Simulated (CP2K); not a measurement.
**InHOF (SMILES [OH][In][F]) at PM6**

What is the energy change on altering one bond length of InHOF at PM6? 

Program for the calculation: CP2K 2026.2.

3 further runs of the same task are left out: 2 that didn't finish, 1 set aside as unsound or not needed.

## Step 1: The system as given

InHOF has 4 atoms, charge 0, and is taken as a doublet. SMILES: `[OH][In][F]`. Geometry: a GFN2-xTB relaxation, a rough one for these elements and not checked as a minimum.

Bond lengths: O1–In2 2.045 Å, In2–F3 2.100 Å, O1–H4 0.957 Å. Angles: O1–In2–F3 120.5°, In2–O1–H4 118.2°.

## Step 2: Energy and gradient at PM6

molecule.xyz reads:

```xyz
4

O     -0.963310    -0.359150     0.620140
In     0.694760    -0.142680    -0.556380
F      1.610300     1.734970    -0.775940
H     -1.341760    -1.233130     0.712180
```

calc.py reads:

```python
import numpy as np
from ase.io import read
from ase.calculators.cp2k import CP2K

atoms = read("molecule.xyz")
atoms.set_cell([15.0, 15.0, 13.5])
atoms.center()
cp2k_input = """
&FORCE_EVAL
  METHOD QS
  &DFT
    MULTIPLICITY 2
    UNRESTRICTED_KOHN_SHAM T
    &QS
      METHOD PM6
      EPS_DEFAULT 1.0E-10
      &SE
        &COULOMB
          CUTOFF [angstrom] 50
          RC_RANGE [angstrom] 0
        &END COULOMB
        &EXCHANGE
          CUTOFF [angstrom] 50
          RC_RANGE [angstrom] 0
        &END EXCHANGE
      &END SE
    &END QS
    &POISSON
      PERIODIC NONE
      POISSON_SOLVER ANALYTIC
    &END POISSON
    &SCF
      SCF_GUESS ATOMIC
      EPS_SCF 1.0E-07
      MAX_SCF 80
      ADDED_MOS 4
      &DIAGONALIZATION
        ALGORITHM STANDARD
      &END DIAGONALIZATION
      &MIXING
        METHOD DIRECT_P_MIXING
        ALPHA 0.4
      &END MIXING
    &END SCF
    &PRINT
      &MOMENTS
        PERIODIC F
        REFERENCE COM
        MAX_MOMENT 1
      &END MOMENTS
      &MO ON
        ENERGIES T
        OCCUPATION_NUMBERS T
        NDIGITS 6
        &EACH
          QS_SCF 0
        &END EACH
        ADD_LAST NUMERIC
      &END MO
      &HIRSHFELD OFF
      &END HIRSHFELD
    &END PRINT
  &END DFT
  &SUBSYS
  &END SUBSYS
&END FORCE_EVAL
"""
calc = CP2K(command="cp2k.psmp -s", label="calc", inp=cp2k_input, basis_set=None, basis_set_file=None, potential_file=None, pseudo_potential=None, xc=None, cutoff=None, max_scf=None, charge=None, uks=False,
            force_eval_method=None, print_level="LOW", poisson_solver=None, stress_tensor=False)
atoms.calc = calc
print("E / eV:", round(atoms.get_potential_energy(), 6))
forces = atoms.get_forces()
print(np.array2string(forces, precision=5, suppress_small=True))
print("largest force / (eV/A): %.4f" % np.linalg.norm(forces, axis=1).max())
```

Started as:

```sh
$ OMP_NUM_THREADS=1 python calc.py
```

Standard output:

```text
E / eV: -831.316584
[[-0.27103 -0.03627  0.20202]
 [ 1.30628  2.18795 -0.42806]
 [-1.44492 -2.55522  0.44489]
 [ 0.40967  0.40354 -0.21885]]
largest force / (eV/A): 2.9690
```

calc.out:

```text
CP2K| version string:                                       CP2K version 2026.2
 CP2K| Input file name                                                  calc.inp

 GLOBAL| Basis set file name                                           BASIS_SET
 GLOBAL| Potential file name                                           POTENTIAL
 GLOBAL| Coordinate file name                                      __STD_INPUT__
 GLOBAL| Method name                                                        CP2K
 GLOBAL| Project name                                                       calc
 GLOBAL| Run type                                                   ENERGY_FORCE
 GLOBAL| FFT library                                                       FFTW3
 GLOBAL| Diagonalization library                                       ScaLAPACK
 GLOBAL| Global print level                                                  LOW
 GLOBAL| Total number of message passing processes                             1
 GLOBAL| Number of threads for this process                                    1
 GLOBAL| CPU model name                                                  UNKNOWN

 GENERATE|  Preliminary Number of Bonds generated:                             0
 GENERATE|  Achieved consistency in connectivity generation.

 *** WARNING in qs_kind_types.F:2264 :: Information provided in the input ***
[... 5 lines left out ...]
 *** WARNING in qs_kind_types.F:2264 :: Information provided in the input ***
[... 66 lines left out ...]
  Step     Update method      Time    Convergence         Total energy    Change
[... 36 lines left out ...]
  Total energy [eV]:                                         -831.31658387321602
[... 28 lines left out ...]
 SE_DIPOLE| Dipole type                                             non-periodic
[... 1 line left out ...]
 SE_DIPOLE| Moment [Debye]         -0.19768105       4.03673796       1.09111199
[... 25 lines left out ...]
 dbcsr_finalize                     969 11.1    0.003    0.003    0.010    0.010
[... 2 lines left out ...]
 -------------------------------------------------------------------------------
```

It took 1.5 s on 1 thread of Arm Neoverse N1, shared host; peak memory 0.13 GiB.

## Step 3: The distorted shape

molecule.xyz reads:

```xyz
4

O     -1.001136    -0.446505     0.629339
In     0.656934    -0.230035    -0.547181
F      1.572474     1.647615    -0.766741
H     -1.341760    -1.233130     0.712180
```

run.py reads:

```python
import numpy as np
from ase.io import read
from ase.calculators.cp2k import CP2K

atoms = read("molecule.xyz")
atoms.set_cell([14.9, 14.9, 13.5])
atoms.center()
inp = """
&FORCE_EVAL
  METHOD QS
  &DFT
    MULTIPLICITY 2
    UNRESTRICTED_KOHN_SHAM T
    ! Quickstep
    &QS
      METHOD PM6
      EPS_DEFAULT 1.0E-10
      &SE
        &COULOMB
          CUTOFF [angstrom] 50
          RC_RANGE [angstrom] 0
        &END COULOMB
        &EXCHANGE
          CUTOFF [angstrom] 50
          RC_RANGE [angstrom] 0
        &END EXCHANGE
      &END SE
    &END QS
    ! no periodic images
    &POISSON
      PERIODIC NONE
      POISSON_SOLVER ANALYTIC
    &END POISSON
    &SCF
      SCF_GUESS ATOMIC
      EPS_SCF 1.0E-07
      MAX_SCF 80
      ADDED_MOS 4
      &DIAGONALIZATION
        ALGORITHM STANDARD
      &END DIAGONALIZATION
      &MIXING
        METHOD DIRECT_P_MIXING
        ALPHA 0.4
      &END MIXING
    &END SCF
    &PRINT
      &MOMENTS
        PERIODIC F
        REFERENCE COM
        MAX_MOMENT 1
      &END MOMENTS
      &MO ON
        ENERGIES T
        OCCUPATION_NUMBERS T
        NDIGITS 6
        &EACH
          QS_SCF 0
        &END EACH
        ADD_LAST NUMERIC
      &END MO
      &HIRSHFELD OFF
      &END HIRSHFELD
    &END PRINT
  &END DFT
  &SUBSYS
  &END SUBSYS
&END FORCE_EVAL
"""
calculator = CP2K(command="cp2k.psmp -s", label="qs", inp=inp, basis_set=None, basis_set_file=None, potential_file=None, pseudo_potential=None, xc=None, cutoff=None, max_scf=None, charge=None, uks=False,
            force_eval_method=None, print_level="LOW", poisson_solver=None, stress_tensor=False)
atoms.calc = calculator
e = atoms.get_potential_energy()
f = atoms.get_forces()
print(f"energy = {e:.6f} eV")
print("forces (eV/angstrom):")
for s, v in zip(atoms.get_chemical_symbols(), f):
    print(f"{s:2s} {v[0]:10.5f} {v[1]:10.5f} {v[2]:10.5f}")
```

Started as:

```sh
$ OMP_NUM_THREADS=1 python run.py
```

Standard output:

```text
energy = -831.277314 eV
forces (eV/angstrom):
O     0.67710    1.48207   -0.17230
In    1.32039    2.33873   -0.40565
F    -1.44786   -2.57119    0.44327
H    -0.54962   -1.24961    0.13467
```

qs.out:

```text
CP2K| version string:                                       CP2K version 2026.2
 CP2K| Input file name                                                    qs.inp

 GLOBAL| Basis set file name                                           BASIS_SET
 GLOBAL| Potential file name                                           POTENTIAL
 GLOBAL| Coordinate file name                                      __STD_INPUT__
 GLOBAL| Method name                                                        CP2K
 GLOBAL| Project name                                                         qs
 GLOBAL| Run type                                                   ENERGY_FORCE
 GLOBAL| FFT library                                                       FFTW3
 GLOBAL| Diagonalization library                                       ScaLAPACK
 GLOBAL| Global print level                                                  LOW
 GLOBAL| Total number of message passing processes                             1
 GLOBAL| Number of threads for this process                                    1
 GLOBAL| CPU model name                                                  UNKNOWN

 GENERATE|  Preliminary Number of Bonds generated:                             0
 GENERATE|  Achieved consistency in connectivity generation.

[... 3 lines left out ...]
 *** WARNING in qs_kind_types.F:2264 :: Information provided in the input ***
[... 5 lines left out ...]
 *** WARNING in qs_kind_types.F:2264 :: Information provided in the input ***
[... 91 lines left out ...]
  *** SCF run converged in    25 steps ***
[... 9 lines left out ...]
  Heat of formation [kcal/mol]:                               -91.38330035043238
[... 26 lines left out ...]
 SE_DIPOLE| Moment [a.u.]          -0.15662128       1.50444524       0.46901169
[... 1 line left out ...]
 SE_DIPOLE| Derivative [a.u.]       0.00000000       0.00000000       0.00000000
[... 27 lines left out ...]
 -------------------------------------------------------------------------------
```

Run time: 1.5 s. Hardware: 1 thread of Arm Neoverse N1, shared host; peak memory 0.13 GiB.

## Step 4: What came out

Level: PM6.

| quantity | value |
| --- | --- |
| first shape: total energy | -30.55032 Eh |
| first shape: dipole moment | 4.19 D |
| first shape: HOMO energy (highest over α and β) | -11.25 eV |
| first shape: LUMO energy (lowest over α and β) | -1.23 eV |
| first shape: heat of formation | -92.3 kcal/mol |
| distorted shape: total energy | -30.54888 Eh |
| distorted shape: dipole moment | 4.03 D |
| distorted shape: HOMO energy (highest over α and β) | -11.35 eV |
| distorted shape: LUMO energy (lowest over α and β) | -1.29 eV |
| distorted shape: heat of formation | -91.4 kcal/mol |
| energy change with the O1–H4 bond shortened from 0.957 to 0.861 Å | 0.039 eV |

**Reading.** With the O1–H4 bond shortened from 0.957 to 0.861 Å the energy rises by 0.04 eV (0.9 kcal/mol). The first shape isn't relaxed at this level, so the change isn't measured from a minimum.
